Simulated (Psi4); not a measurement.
**AlH2SOF (SMILES [OH][Al]([F])[SH]), step by step**

We compute a geometry optimisation (singlet AlH2SOF, B97-3c/def2-mTZVP), then the energy (doublet AlH2SOF+, UB97-3c/def2-mTZVP), then a structure relaxation (doublet AlH2SOF+, UB97-3c/def2-mTZVP), then the energy (singlet AlH2SOF, B97-3c/def2-mTZVP) of AlFH2OS. 

Program for the calculation: Psi4 1.11.

## (1) The molecule

AlH2SOF: 6 atoms, total charge 0, spin state singlet. As SMILES, `[OH][Al]([F])[SH]`. All atoms were displaced at random from a relaxed shape. The run starts from this shape.

Bond lengths: O1–Al2 1.663 Å, Al2–F3 1.622 Å, Al2–S4 2.248 Å, O1–H5 0.957 Å, S4–H6 1.243 Å. Angles: O1–Al2–F3 123.3°, O1–Al2–S4 120.9°, F3–Al2–S4 115.8°, Al2–O1–H5 125.9°, Al2–S4–H6 91.6°.

## (2) A structure relaxation at B97-3c/def2-mTZVP (density fitting) (run 1)

The input, alfh2os.py:

```python
import psi4

psi4.set_memory('1600 MB')
psi4.set_num_threads(1)
psi4.core.set_output_file('psi4.out', False)

m = psi4.geometry("""
0 1
O      1.425703    -0.362064    -1.005362
Al     0.278316    -0.280471     0.195925
F      0.405472    -1.076888     1.602798
S     -1.520979     1.051360    -0.014149
H      1.330477    -0.025994    -1.896353
H     -1.934472     0.728980     1.112978
""")

energy_value, wavefunction = psi4.optimize('b97-3c', molecule=m, return_wfn=True)
print(f'b97-3c energy: {energy_value:.10f} Eh')
print(m.to_string(dtype='xyz', units='Angstrom'))
```

Run with:

```sh
$ python alfh2os.py
```

psi4.out:

```text
gradient() will perform analytic gradient computation.

   => Loading Basis Set <=

    Name: DEF2-MTZVP
    Role: ORBITAL
    Keyword: BASIS

   => B973C: Empirical Dispersion <=

        s6 =       1.000000
        s8 =       1.500000
        a1 =       0.370000
        a2 =       4.100000
        s9 =       1.000000

         ---------------------------------------------------------
                                   SCF
                              RKS Reference
                        1 Threads,   1525 MiB Core
         ---------------------------------------------------------

  ==> Geometry <==

    Molecular point group: c1
    Full point group: C1

    Geometry (in Angstrom), charge = 0, multiplicity = 1:

       Center              X                  Y                   Z               Mass
    ------------   -----------------  -----------------  -----------------  -----------------
         O            1.542632518223    -0.367324064975    -1.197253504766    15.994914619570
         AL           0.395245518223    -0.285731064975     0.004033495234    26.981538530000
         F            0.522401518223    -1.082148064975     1.410906495234    18.998403162730
         S           -1.404049481777     1.046099935025    -0.206040504766    31.972071174400
         H            1.447406518223    -0.031254064975    -2.088244504766     1.007825032230
         H           -1.817542481777     0.723719935025     0.921086495234     1.007825032230

  Running in c1 symmetry.

  Rotational constants: A =      0.21135  B =      0.10175  C =      0.06870 [cm^-1]
  Rotational constants: A =   6336.11178  B =   3050.29412  C =   2059.57374 [MHz]
  Nuclear repulsion =  199.530152233878255

  Charge       = 0
  Multiplicity = 1
  Electrons    = 48
  Nalpha       = 24
  Nbeta        = 24

  ==> Algorithm <==

  SCF Algorithm Type is DF.
  DIIS enabled.
  MOM disabled.
  Fractional occupation disabled.
  Guess Type is SAD.
  Energy threshold   = 1.00e-08
  Density threshold  = 1.00e-08
  Integral threshold = 1.00e-12

  ==> Primary Basis <==

  Basis Set: DEF2-MTZVP
    Blend: DEF2-MTZVP
    Number of shells: 45
    Number of basis functions: 93
    Number of Cartesian functions: 98
    Spherical Harmonics?: true
    Max angular momentum: 2

  ==> DFT Potential <==

   => LibXC <=

    Version 7.1.2

   => Composite Functional: B973C <=

    Deriv               =              1
    GGA                 =           TRUE
    Meta                =          FALSE

    Exchange Hybrid     =          FALSE
    MP2 Hybrid          =          FALSE

   => Exchange-Correlation Functionals <=

   => LibXC Density Thresholds  <==

    XC_GGA_XC_B97_3C:  1.00E-14

   => Molecular Quadrature <=

    Radial Scheme          =       TREUTLER
    Pruning Scheme         =           NONE
    Nuclear Scheme         =       TREUTLER

    Blocking Scheme        =         OCTREE
    BS radius alpha        =              1
    Pruning alpha          =              1
    Radial Points          =             75
    Spherical Points       =            302
    Total Points           =         130532
    Total Blocks           =           1033
    Max Points             =            256
    Max Functions          =             88
    Weights Tolerance      =       1.00E-15

   => Loading Basis Set <=

    Name: (DEF2-MTZVP AUX)
    Role: JKFIT
    Keyword: DF_BASIS_SCF

  ==> Integral Setup <==

  DFHelper Memory: AOs need 0.031 GiB; user supplied 0.859 GiB.
  SCF_SUBTYPE=INCORE selected. In-core MEM_DF algorithm will be used.
  Using in-core AOs.

  ==> MemDFJK: Density-Fitted J/K Matrices <==

    J tasked:                   Yes
    K tasked:                    No
    wK tasked:                   No
    Memory [MiB]:               879
    Algorithm:                 Core
    Schwarz Cutoff:           1E-12
    Mask sparsity (%):       3.5611
    Fitting Condition:        1E-10

   => Auxiliary Basis Set <=

  Basis Set: (DEF2-MTZVP AUX)
    Blend: DEF2-UNIVERSAL-JKFIT
    Number of shells: 138
    Number of basis functions: 446
    Number of Cartesian functions: 536
    Spherical Harmonics?: true
    Max angular momentum: 4

  Cached 100.0% of DFT collocation blocks in 0.258 [GiB].

  Minimum eigenvalue in the overlap matrix is 4.2557702116E-03.
  Reciprocal condition number of the overlap matrix is 8.5729282108E-04.
    Using symmetric orthogonalization.

  ==> Pre-Iterations <==

  SCF Guess: Superposition of Atomic Densities via on-the-fly atomic UHF (no occupation information).

   -------------------------
    Irrep   Nso     Nmo
   -------------------------
     A         93      93
   -------------------------
    Total      93      93
   -------------------------

  ==> Iterations <==

                           Total Energy        Delta E     RMS |[F,P]|

[... 7 lines left out ...]
   @DF-RKS iter   7:  -816.87634805095797   -1.64939e-04   7.32443e-05 DIIS
[... 32 lines left out ...]
    Final Occupation by Irrep:
[... 15 lines left out ...]
    Total Energy =                       -816.8763743219914204
[... 150 lines left out ...]
	  Convergence Criteria     1.00e-06 *    3.00e-04 *             o    1.20e-03 *             o~
[... 147 lines left out ...]
   @DF-RKS iter   5:  -816.87591828794234   -6.06150e-06   2.31526e-05 DIIS
[... 13 lines left out ...]
    Final Occupation by Irrep:
[... 15 lines left out ...]
    Total Energy =                       -816.8759201141007225
[... 119 lines left out ...]
	  Convergence Criteria     1.00e-06 *    3.00e-04 *             o    1.20e-03 *             o
[... 99 lines left out ...]
   @DF-RKS iter   5:  -816.88147220246458   -8.52986e-07   3.43383e-06 DIIS
[... 18 lines left out ...]
  @DF-RKS Final Energy:  -816.88147225586556
[... 24 lines left out ...]
 Dipole X            :          1.1875633           -1.2475505           -0.0599871
[... 177 lines left out ...]
    Weights Tolerance      =       1.00E-15
[... 38 lines left out ...]
   @DF-RKS iter   6:  -816.88475912724778   -8.63315e-08   1.88538e-06 DIIS
[... 21 lines left out ...]
    Nuclear Repulsion Energy =            199.1339160434104372
[... 21 lines left out ...]
 Dipole Y            :         -1.6845443            1.8824814            0.1979372
[... 207 lines left out ...]
                           Total Energy        Delta E     RMS |[F,P]|
[... 8 lines left out ...]
   @DF-RKS iter   7:  -816.88517159452533   -1.01011e-09   2.48268e-07 DIIS
[... 21 lines left out ...]
    Two-Electron Energy =                 577.6252678271919194
[... 64 lines left out ...]
    Weights Tolerance      =       1.00E-15
[... 154 lines left out ...]
   @DF-RKS iter   1:  -816.88524740901130    1.06611e-03   2.65500e-05 DIIS
[... 7 lines left out ...]
   @DF-RKS iter   9:  -816.88525143314359    1.13687e-13   5.39649e-09 DIIS
[... 21 lines left out ...]
    Empirical Dispersion Energy =          -0.0215871658610044
[... 114 lines left out ...]
	Measures of convergence in internal coordinates in au.
[... 104 lines left out ...]
   @DF-RKS iter   3:  -816.88529340148546   -4.70115e-06   8.89726e-06 DIIS
[... 18 lines left out ...]
  @DF-RKS Final Energy:  -816.88529367655701
[... 24 lines left out ...]
 Dipole X            :          1.0972429           -1.2789010           -0.1816581
[... 177 lines left out ...]
    Weights Tolerance      =       1.00E-15
[... 38 lines left out ...]
   @DF-RKS iter   6:  -816.88531346095260   -6.70980e-10   1.17814e-07 DIIS
[... 21 lines left out ...]
    One-Electron Energy =               -1529.4442048023777261
[... 21 lines left out ...]
 Dipole Z            :          1.9332494           -2.3462415           -0.4129921
[... 197 lines left out ...]
   @DF-RKS iter   0:  -816.88511034521707   -8.16885e+02   1.50676e-04
[... 7 lines left out ...]
   @DF-RKS iter   8:  -816.88532765481398   -1.93268e-12   9.67327e-09 DIIS
[... 21 lines left out ...]
    Empirical Dispersion Energy =          -0.0215791401701363
[... 114 lines left out ...]
	Measures of convergence in internal coordinates in au.
[... 104 lines left out ...]
   @DF-RKS iter   3:  -816.88533737206183   -1.34258e-06   6.44881e-06 DIIS
[... 18 lines left out ...]
  @DF-RKS Final Energy:  -816.88533750464342
[... 24 lines left out ...]
 Dipole X            :          1.0931000           -1.2638868           -0.1707868
[... 177 lines left out ...]
    Weights Tolerance      =       1.00E-15
[... 27 lines left out ...]
   @DF-RKS iter   6:  -816.88533918017674   -8.99263e-11   5.94593e-08 DIIS
[... 21 lines left out ...]
    Two-Electron Energy =                 577.5124362795689876
[... 64 lines left out ...]
    Weights Tolerance      =       1.00E-15
[... 154 lines left out ...]
   @DF-RKS iter   1:  -816.88533939148260    4.34956e-06   1.39652e-06 DIIS
[... 32 lines left out ...]
    Final Occupation by Irrep:
[... 4 lines left out ...]

  @DF-RKS Final Energy:  -816.88533940192804

   => Energetics <=

    Nuclear Repulsion Energy =            199.2042142308733332
    One-Electron Energy =               -1529.5303045762832426
    Two-Electron Energy =                 577.5090261500306497
    DFT Exchange-Correlation Energy =     -64.0466831703449486
    Empirical Dispersion Energy =          -0.0215920362036868
    VV10 Nonlocal Energy =                  0.0000000000000000
    Total Energy =                       -816.8853394019280358

Computation Completed

Properties will be evaluated at   0.000000,   0.000000,   0.000000 [a0]

Properties computed using the SCF density matrix

 Multipole Moments:

 ------------------------------------------------------------------------------------
     Multipole            Electronic (a.u.)      Nuclear  (a.u.)        Total (a.u.)
 ------------------------------------------------------------------------------------

 L = 1.  Multiply by 2.5417464519 to convert [e a0] to [Debye]
 Dipole X            :          1.0974926           -1.2592849           -0.1617924
 Dipole Y            :         -1.6892716            1.9892971            0.3000255
 Dipole Z            :          1.9467120           -2.3395438           -0.3928318
 Magnitude           :                                                    0.5201047

 ------------------------------------------------------------------------------------

	total time  =          2 seconds =       0.03 minutes

         ------------------------------------------------------------
                                   SCF GRAD
         ------------------------------------------------------------

  ==> Geometry <==

    Molecular point group: c1
    Full point group: C1

    Geometry (in Angstrom), charge = 0, multiplicity = 1:

       Center              X                  Y                   Z               Mass
    ------------   -----------------  -----------------  -----------------  -----------------
         O            1.529174609905    -0.429430072456    -1.196587204862    15.994914619570
         AL           0.358236308451    -0.244161984363     0.010921978777    26.981538530000
         F            0.561953539630    -1.076033265230     1.424481185434    18.998403162730
         S           -1.388893122402     1.035990249191    -0.224295762198    31.972071174400
         H            1.481662423849     0.017670170272    -2.042575293006     1.007825032230
         H           -1.873808096024     0.753022275392     1.003655474031     1.007825032230

  Nuclear repulsion =  199.204214230873333

   => Molecular Quadrature <=

    Radial Scheme          =       TREUTLER
    Pruning Scheme         =           NONE
    Nuclear Scheme         =       TREUTLER

    Blocking Scheme        =         OCTREE
    BS radius alpha        =              1
    Pruning alpha          =              1
    Radial Points          =             75
    Spherical Points       =            302
    Total Points           =         130602
    Total Blocks           =           1035
    Max Points             =            256
    Max Functions          =             88
    Weights Tolerance      =       1.00E-15

  -Total Gradient:
     Atom            X                  Y                   Z
    ------   -----------------  -----------------  -----------------
       1        0.000094092198    -0.000006267256    -0.000097011802
       2        0.000017919828    -0.000031538441     0.000024414736
       3        0.000016855764     0.000031881881    -0.000083946086
       4        0.000039448765     0.000021492624    -0.000084557048
       5        0.000018877034     0.000009265633    -0.000056184794
       6        0.000036745159     0.000019143129    -0.000095017853

	total time  =          0 seconds =       0.00 minutes

    			-----------------------------------------

    			 OPTKING 3.0: for geometry optimizations

    			        with contributions from

    			-----------------------------------------

	                            ===> Fragment 1 <==

	 Z (Atomic Numbers)          Masses                          Geom
	       8.000000            15.994915          2.88972121 -0.81150523 -2.26122210
	      13.000000            26.981539          0.67696851 -0.46139928  0.02063955
	       9.000000            18.998403          1.06193829 -2.03340817  2.69187931
	      16.000000            31.972071         -2.62462762  1.95773784 -0.42385756
	       1.000000             1.007825          2.79993619  0.03339178 -3.85990789
	       1.000000             1.007825         -3.54098411  1.42300587  1.89663397

	 - Coordinate -           - BOHR/RAD -       - ANG/DEG -
	 H(4,6)           =         2.551535           1.350214
	 R(1,2)           =         3.197771           1.692188
	 R(1,5)           =         1.810444           0.958046
[... 10 lines of this table left out ...]
	 D(4,2,1,5)       =        -0.001374          -0.078701

	        --- Internal Coordinate Step in ANG or DEG, aJ/ANG or AJ/DEG ---
	-------------------------------------------------------------------------------
	           Coordinate      Previous         Force          Change          New
	           ----------      --------        ------          ------        ------
	               H(4,6)       1.35021        0.00013        0.00003       1.35024
	               R(1,2)       1.69219       -0.00036       -0.00014       1.69205
	               R(1,5)       0.95805       -0.00006       -0.00001       0.95804
[... 10 lines of this table left out ...]
	           D(4,2,1,5)      -0.07870        0.00000        0.04141      -0.03729
	-------------------------------------------------------------------------------

	                                 ==> Convergence Check <==

	Measures of convergence in internal coordinates in au.

	Criteria marked as inactive (o), active & met (*), and active & unmet ( ).

	----------------------------------------------------------------------------------------------
	   Step    Total Energy     Delta E     Max Force     RMS Force      Max Disp      RMS Disp
	----------------------------------------------------------------------------------------------
	  Convergence Criteria     1.00e-06 *    3.00e-04 *             o    1.20e-03 *             o
	----------------------------------------------------------------------------------------------
	    12    -816.88533940   -2.22e-07 *    6.96e-05 *    3.16e-05 o    9.28e-04 *    4.90e-04 o  ~
	----------------------------------------------------------------------------------------------

Next Geometry in Ang
	Fragment 1 (Ang)

	    O   1.5290954230  -0.4295016504  -1.1965869973
	   Al   0.3580300956  -0.2441093357   0.0105810527
	    F   0.5618825882  -1.0759676346   1.4242523228
	    S  -1.3894839688   1.0355780814  -0.2242535349
	    H   1.4824688368   0.0176209740  -2.0426005259
	    H  -1.8736673113   0.7534369382   1.0042080609

    Final optimized geometry and variables:
    Molecular point group: c1
    Full point group: C1

    Geometry (in Angstrom), charge = 0, multiplicity = 1:

    O            1.529174609905    -0.429430072456    -1.196587204862
    AL           0.358236308451    -0.244161984363     0.010921978777
    F            0.561953539630    -1.076033265230     1.424481185434
    S           -1.388893122402     1.035990249191    -0.224295762198
    H            1.481662423849     0.017670170272    -2.042575293006
    H           -1.873808096024     0.753022275392     1.003655474031

[set-up sections that repeat, and orbital energies of the middle runs, are left out above]
```

The script printed:

```text
Some dependencies such as QCElemental have not yet finished migration to pydantic v2. If issues are encountered please downgrade pydantic or upgrade QCElemental as appropriate
	Energy has increased in a minimization.
	Energy ratio indicates iffy step.
	Intrafrag trust radius decreased to  0.125.
Optimizer: Optimization complete!
b97-3c energy: -816.8853394019 Eh
6
0 1 AlFH2OS
O                     1.529174609905    -0.429430072456    -1.196587204862
Al                    0.358236308451    -0.244161984363     0.010921978777
F                     0.561953539630    -1.076033265230     1.424481185434
S                    -1.388893122402     1.035990249191    -0.224295762198
H                     1.481662423849     0.017670170272    -2.042575293006
H                    -1.873808096024     0.753022275392     1.003655474031
```

Run time: 40 s. Hardware: 1 thread of AMD EPYC 9R45 (Zen 5), shared host; peak memory 0.58 GiB.

The path in brief:

```
step  energy from the first frame kept (eV)  largest force (eV/Å)
   0                                 0.0000                3.6064
   1                                 0.0124                2.5633
   2                                -0.1387                1.7795
   3                                -0.2282                0.6265
   4                                -0.2394                0.1847
   5                                -0.2416                0.0563
   6                                -0.2427                0.0478
   7                                -0.2432                0.0381
   8                                -0.2436                0.0310
   9                                -0.2439                0.0358
  10                                -0.2439                0.0143
  11                                -0.2440                0.0070
```

After the run. Bond lengths: O1–Al2 1.692 Å, Al2–F3 1.653 Å, Al2–S4 2.179 Å, O1–H5 0.958 Å, S4–H6 1.350 Å. Angles: O1–Al2–F3 118.0°, O1–Al2–S4 122.8°, F3–Al2–S4 119.1°, Al2–O1–H5 123.0°, Al2–S4–H6 93.8°.

## (3) The doublet cation: the energy at UB97-3c/def2-mTZVP (density fitting) (run 2)

The input, job.py:

```python
import psi4

psi4.set_memory(1600000000)
psi4.set_num_threads(1)
psi4.core.set_output_file('output.dat', False)

m = psi4.geometry("""
1 2
O      2.66875627    -0.80156513    -1.89860028
Al     0.45600414    -0.45145935     0.38326102
F      0.84097348    -2.02346771     3.05450229
S     -2.84559306     1.96767733    -0.06123469
H      2.57897160     0.04333142    -3.49728590
H     -3.76194961     1.43294531     2.25925640
units bohr
""")

options = {'reference': 'uks'}
psi4.set_options(options)

result, w = psi4.energy('b97-3c', return_wfn=True)
print(f'total energy {result:.8f} hartree = {result * 27.211386:.5f} eV')
```

Run with:

```sh
$ python job.py
```

output.dat (excerpt; [...] marks lines left out):

```text
[...]
  Running in c1 symmetry.
[...]
  Nuclear repulsion =  199.204201895137260
[...]
  Multiplicity = 2
[...]
  Nalpha       = 24
  Nbeta        = 23
[...]
    Number of basis functions: 93
[...]
   @DF-UKS iter   1:  -816.11700241788856    1.31648e-01   1.13587e-02 ADIIS/DIIS
[...]
   @DF-UKS iter  14:  -816.51303689300596   -4.37016e-08   3.08516e-07 DIIS
[...]
   @S^2 Observed:                7.560087045E-01
[...]
  @DF-UKS Final Energy:  -816.51303689300596
   => Energetics <=
    Nuclear Repulsion Energy =            199.2042018951372597
    One-Electron Energy =               -1517.8214077067668768
    Two-Electron Energy =                 565.8677832072364708
    DFT Exchange-Correlation Energy =     -63.7420222523893116
    Empirical Dispersion Energy =          -0.0215920362233812
    VV10 Nonlocal Energy =                  0.0000000000000000
    Total Energy =                       -816.5130368930059603
[...]
```

Standard output:

```text
total energy -816.51303689 hartree = -22218.45142 eV
```

Run time: 7.8 s. Hardware: 1 thread of AMD EPYC 9R45 (Zen 5), shared host; peak memory 0.5 GiB.

[end of part 1 of 2]
